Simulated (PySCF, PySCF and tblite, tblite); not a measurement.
**C₅H₈O₃S: a path driven as pyramidal inversion, and NMR exchange**

Aim: the barrier and rate of pyramidal inversion in C₅H₈O₃S (`O=C(O)[C@@H]1CCC[S@]1=O`), and what it does to NMR lines.

Computed with tblite 0.8.0 (tight binding) and PySCF 2.14.0 (DFT, with response routines of our own); each step states its level. Atoms count from 0 throughout.

### 1 The molecule as given

17 atoms, charge 0, multiplicity 1; geometry from: force field or distance geometry start.

Bonds of the start (Å): C1–C3 1.50, C1–O2 1.36, C3–C4 1.51, C3–H10 1.11, C3–S7 1.84, C4–C5 1.52, C4–H11 1.10, C4–H12 1.09, C5–C6 1.52, C5–H13 1.09, C5–H14 1.09, C6–H15 1.10, C6–H16 1.09, C6–S7 1.84, O0–C1 1.22, O2–H9 0.97, S7–O8 1.50.

### 2 GFN2-xTB relaxation, start minimum

What the job is given:

```
{"job": {"xc": "GFN2-xTB", "basis": "xTB", "kind": "relax"}, "charge": 0, "multiplicity": 1}
O      2.310800     1.542900     0.211000
C      1.995400     0.369700     0.151300
O      2.947600    -0.560700    -0.142200
C      0.638300    -0.243200     0.346000
C     -0.006600    -0.578100    -0.981900
C     -1.512500    -0.503000    -0.788300
C     -1.740800     0.818100    -0.079300
S     -0.473400     0.922100     1.244200
O     -1.025300     0.176700     2.428400
H      3.762600    -0.040400    -0.234100
H      0.721300    -1.139500     0.989700
H      0.297800     0.139800    -1.758200
H      0.295200    -1.566200    -1.331400
H     -1.842700    -1.342300    -0.169000
H     -2.050600    -0.537600    -1.734400
H     -2.742800     0.887600     0.374800
H     -1.581400     1.666000    -0.746300
```

The run is started by

```
> OMP_NUM_THREADS=1 python ens_run.py task.json out
```

This one command runs the whole study; its stages follow in the order run.

Standard output:

```text
step      E/eV     max force
  0    -822.50500    2.091
  1    -822.59185    1.368
  2    -822.61306    0.767
  3    -822.62581    0.422
  4    -822.63648    0.320
  5    -822.64514    0.319
  6    -822.64922    0.284
  7    -822.65270    0.150
  8    -822.65447    0.105
  9    -822.65543    0.065
 10    -822.65593    0.053
 11    -822.65632    0.048
 12    -822.65668    0.055
 13    -822.65703    0.053
 14    -822.65738    0.049
 15    -822.65776    0.058
 16    -822.65821    0.084
 17    -822.65873    0.082
 18    -822.65929    0.056
 19    -822.65993    0.063
 20    -822.66068    0.075
 21    -822.66161    0.103
 22    -822.66269    0.094
 23    -822.66392    0.098
 24    -822.66522    0.102
 25    -822.66647    0.094
 26    -822.66753    0.097
 27    -822.66841    0.066
 28    -822.66924    0.079
 29    -822.67024    0.086
 30    -822.67155    0.106
 31    -822.67311    0.127
 32    -822.67203    0.439
 33    -822.67598    0.103
 34    -822.67731    0.091
 35    -822.68209    0.191
 36    -822.68325    0.118
 37    -822.68560    0.126
 38    -822.68698    0.117
 39    -822.68949    0.228
 40    -822.69407    0.220
 41    -822.70087    0.280
 42    -822.69754    0.599
 43    -822.70554    0.392
 44    -822.70744    0.104
 45    -822.70943    0.096
 46    -822.71239    0.539
 47    -822.71526    0.098
 48    -822.71639    0.095
 49    -822.71875    0.386
 50    -822.72078    0.147
 51    -822.72299    0.081
 52    -822.72534    0.095
 53    -822.72675    0.150
 54    -822.72814    0.181
 55    -822.73066    0.212
 56    -822.73319    0.148
 57    -822.73556    0.154
 58    -822.73712    0.155
 59    -822.73833    0.091
 60    -822.73865    0.330
 61    -822.74027    0.081
 62    -822.74096    0.063
 63    -822.74190    0.065
 64    -822.74223    0.064
 65    -822.74282    0.048
 66    -822.74320    0.050
 67    -822.74371    0.059
 68    -822.74411    0.043
 69    -822.74439    0.039
 70    -822.74457    0.032
 71    -822.74476    0.054
 72    -822.74495    0.042
 73    -822.74511    0.062
 74    -822.74523    0.029
 75    -822.74532    0.030
 76    -822.74542    0.026
 77    -822.74552    0.026
 78    -822.74562    0.028
 79    -822.74575    0.034
 80    -822.74589    0.031
 81    -822.74605    0.031
 82    -822.74619    0.026
 83    -822.74631    0.035
 84    -822.74643    0.035
 85    -822.74654    0.026
 86    -822.74665    0.023
 87    -822.74674    0.029
 88    -822.74679    0.044
 89    -822.74686    0.027
 90    -822.74690    0.014
 91    -822.74694    0.012
 92    -822.74697    0.016
 93    -822.74700    0.014
 94    -822.74701    0.008
 95    -822.74702    0.008
 96    -822.74704    0.011
 97    -822.74706    0.014
 98    -822.74708    0.013
 99    -822.74711    0.013
100    -822.74713    0.015
101    -822.74716    0.014
102    -822.74721    0.020
103    -822.74727    0.021
104    -822.74733    0.023
105    -822.74739    0.022
106    -822.74746    0.023
107    -822.74754    0.027
108    -822.74761    0.026
109    -822.74766    0.018
110    -822.74770    0.013
111    -822.74774    0.019
112    -822.74778    0.021
113    -822.74783    0.018
114    -822.74787    0.016
115    -822.74791    0.016
116    -822.74796    0.022
117    -822.74801    0.025
118    -822.74806    0.022
119    -822.74815    0.031
120    -822.74828    0.036
121    -822.74843    0.037
122    -822.74857    0.036
123    -822.74864    0.036
124    -822.74870    0.015
125    -822.74875    0.016
126    -822.74878    0.016
127    -822.74882    0.014
128    -822.74884    0.015
129    -822.74886    0.013
130    -822.74888    0.020
131    -822.74889    0.012
132    -822.74890    0.009
133    -822.74891    0.006
134    -822.74892    0.006
135    -822.74892    0.005
136    -822.74892    0.003
137    -822.74893    0.004
138    -822.74893    0.004
139    -822.74893    0.002
```

Relaxing gained 0.244 eV and moved the atoms by 0.57 Å on average (rms).

### 3 Relaxed scan, inversion

What the job is given:

```
{"job": {"xc": "GFN2-xTB", "basis": "xTB", "coordinate": [["t", [3, 6, 8, 7], 0.3333333333333333], ["t", [6, 8, 3, 7], 0.3333333333333333], ["t", [8, 3, 6, 7], 0.3333333333333333]], "kind": "drive"}, "charge": 0, "multiplicity": 1}
O      2.160420     1.091479    -0.991066
C      1.973553     0.291665    -0.110403
O      2.892419     0.012443     0.822050
C      0.701142    -0.453098     0.122535
C     -0.138354    -0.643346    -1.132328
C     -1.595334    -0.392513    -0.761539
C     -1.588986     0.887675     0.044909
S     -0.304270     0.613725     1.342631
O     -0.883720    -0.338993     2.283041
H      3.693724     0.541478     0.683238
H      0.887002    -1.366433     0.685777
H      0.185522     0.087893    -1.877616
H      0.002636    -1.642547    -1.545271
H     -1.969630    -1.205129    -0.135148
H     -2.226662    -0.316083    -1.647411
H     -2.532118     1.100771     0.540909
H     -1.264341     1.743043    -0.543996
```

Standard output:

```text
point  coordinate     E/eV
  0     40.300     -822.60760
  1     31.500     -822.14598
  2     21.500     -821.44993
  3     10.500     -820.57720
  4      2.000     -819.88300
  5     -2.100     -819.53076
  6    -39.700     -822.61601
  7    -45.600     -822.72681
```

The highest point is number 5, 71.0 kcal/mol above the first.

### 4 Nudged elastic band, leg 1

The job, as its differences from that of step 3:

```diff
@@ -1,2 +1,2 @@
-{"job": {"xc": "GFN2-xTB", "basis": "xTB", "coordinate": [["t", [3, 6, 8, 7], 0.3333333333333333], ["t", [6, 8, 3, 7], 0.3333333333333333], ["t", [8, 3, 6, 7], 0.3333333333333333]], "kind": "drive"}, "charge": 0, "multiplicity": 1}
+{"job": {"xc": "GFN2-xTB", "basis": "xTB", "kind": "neb"}, "charge": 0, "multiplicity": 1}
 O      2.160420     1.091479    -0.991066
```

Standard output:

```text
CalculationFailed: SCF not converged in 800 cycles
```

The run did not converge, so its numbers are no properties of the molecule.

### 5 Saddle search, leg 1

What the job is given:

```
{"job": {"xc": "GFN2-xTB", "basis": "xTB", "kind": "saddle"}, "charge": 0, "multiplicity": 1}
O      2.484041     0.896748    -0.593776
C      2.103638     0.061003     0.167316
O      2.883448    -0.533536     1.066534
C      0.709925    -0.530589     0.175058
C     -0.096022    -0.352232    -1.069519
C     -1.592884    -0.477551    -0.728103
C     -1.986182     0.530514     0.313881
S     -0.325755     0.789228     1.157311
O     -0.055538     1.853843     2.236490
H      3.759705    -0.111988     1.081267
H      0.749876    -1.569754     0.553429
H      0.123302     0.633140    -1.475889
H      0.166572    -1.117810    -1.800970
H     -1.786331    -1.487129    -0.357461
H     -2.176953    -0.321382    -1.633802
H     -2.811558     0.199655     0.955658
H     -2.149284     1.537841    -0.047424
```

Standard output:

```text
step      E/eV     max force
  0    -819.53076   2.7375
  1    -819.66874   2.1040
  2    -819.74943   1.7101
  3    -819.79411   0.9200
  4    -819.82418   0.3814
  5    -819.84664   0.2442
  6    -819.86209   0.1419
  7    -819.87632   0.1488
  8    -819.88734   0.1636
  9    -819.89565   0.1345
 10    -819.90086   0.1199
 11    -819.90292   0.0279
 12    -819.90304   0.0055
 13    -819.90304   0.0030
lowest wavenumbers (cm-1): -1280.1 57.0 78.4 113.0 204.7 216.0
```

Point group C1; 1 imaginary mode, 1280i cm⁻¹, carried by S7, O8, C6, C3. Steps downhill from it reached both ends.

### 6 Shieldings, start: PBE/pcSseg-1 in methanol

What the job is given:

```
{"job": {"kind": "nmr", "xc": "PBE", "basis": "pcSseg-1", "solvent": "methanol", "pop": false}, "charge": 0, "multiplicity": 1}
O      2.160420     1.091479    -0.991066
C      1.973553     0.291665    -0.110403
O      2.892419     0.012443     0.822050
C      0.701142    -0.453098     0.122535
C     -0.138354    -0.643346    -1.132328
C     -1.595334    -0.392513    -0.761539
C     -1.588986     0.887675     0.044909
S     -0.304270     0.613725     1.342631
O     -0.883720    -0.338993     2.283041
H      3.693724     0.541478     0.683238
H      0.887002    -1.366433     0.685777
H      0.185522     0.087893    -1.877616
H      0.002636    -1.642547    -1.545271
H     -1.969630    -1.205129    -0.135148
H     -2.226662    -0.316083    -1.647411
H     -2.532118     1.100771     0.540909
H     -1.264341     1.743043    -0.543996
```

Standard output:

```text
coarse grid: 15272 points
cycle   1  E = -818.0286702810  dE =  1.617e+00  |g| = 1.391e+00  |ddm| = 4.011e+00
cycle   2  E = -815.7624639879  dE =  2.266e+00  |g| = 3.481e+00  |ddm| = 5.822e+00
cycle   3  E = -818.2518543589  dE = -2.489e+00  |g| = 7.631e-01  |ddm| = 5.505e+00
cycle   4  E = -818.3760581455  dE = -1.242e-01  |g| = 1.935e-01  |ddm| = 9.185e-01
cycle   5  E = -818.3822642921  dE = -6.206e-03  |g| = 6.989e-02  |ddm| = 1.983e-01
cycle   6  E = -818.3832234770  dE = -9.592e-04  |g| = 2.648e-02  |ddm| = 8.168e-02
cycle   7  E = -818.3833608731  dE = -1.374e-04  |g| = 8.751e-03  |ddm| = 2.815e-02
cycle   8  E = -818.3833775906  dE = -1.672e-05  |g| = 2.271e-03  |ddm| = 9.871e-03
cycle   9  E = -818.3833785779  dE = -9.873e-07  |g| = 5.947e-04  |ddm| = 2.513e-03
final grid: 144392 points
cycle  10  E = -818.5002229989  dE =  6.212e-06  |g| = 2.362e-02  |ddm| = 4.763e-02
cycle  11  E = -818.4996495539  dE =  5.734e-04  |g| = 5.786e-02  |ddm| = 7.590e-02
cycle  12  E = -818.5003256142  dE = -6.761e-04  |g| = 7.574e-03  |ddm| = 5.995e-02
cycle  13  E = -818.5003367258  dE = -1.111e-05  |g| = 8.640e-04  |ddm| = 6.467e-03
cycle  14  E = -818.5003368442  dE = -1.185e-07  |g| = 4.235e-04  |ddm| = 9.479e-04
cycle  15  E = -818.5003368792  dE = -3.494e-08  |g| = 1.252e-04  |ddm| = 3.724e-04
cycle  16  E = -818.5003368816  dE = -2.445e-09  |g| = 5.506e-05  |ddm| = 1.473e-04
cycle  17  E = -818.5003368822  dE = -5.978e-10  |g| = 1.085e-05  |ddm| = 5.686e-05
converged SCF energy = -818.5003368822

GIAO shielding tensors (ppm)
atom      isotropic    diamagn.    paramagn.     s11        s22        s33       span
  0 O      -77.840     404.421    -482.262   -315.087   -204.724    286.290    601.378
  1 C        8.589     250.215    -241.627    -79.638     36.817     68.587    148.226
  2 O      107.322     390.239    -282.918    -48.585    144.285    226.265    274.850
  3 C       98.217     255.900    -157.683     64.451     91.868    138.332     73.881
  4 C      147.278     246.617     -99.339    120.901    158.657    162.277     41.376
  5 C      147.363     250.716    -103.353    106.408    159.307    176.373     69.965
  6 C      116.617     256.028    -139.411     88.437    107.424    153.991     65.554
  7 S       41.393    1053.404   -1012.011    -97.789     58.025    163.945    261.734
  8 O      220.693     399.145    -178.452    -36.965    204.781    494.263    531.228
  9 H       24.370      28.203      -3.833     18.534     21.595     32.980     14.447
 10 H       28.037      32.699      -4.663     24.459     27.534     32.116      7.657
 11 H       29.328      31.181      -1.853     24.485     28.499     35.002     10.517
 12 H       28.779      29.533      -0.754     24.034     26.723     35.580     11.547
 13 H       28.582      31.288      -2.706     24.866     26.547     34.332      9.467
 14 H       28.873      29.070      -0.196     23.710     26.502     36.409     12.699
 15 H       28.418      29.860      -1.442     24.860     26.347     34.046      9.186
 16 H       29.211      31.429      -2.218     25.806     27.211     34.616      8.810
```

It took 26 s on 1 thread of Arm Neoverse V1, shared host; peak memory 0.8 GiB.

This run: HOMO -5.59 eV, LUMO -1.55 eV; dipole 2.70 D.

(Continued in part 2 of 2.)
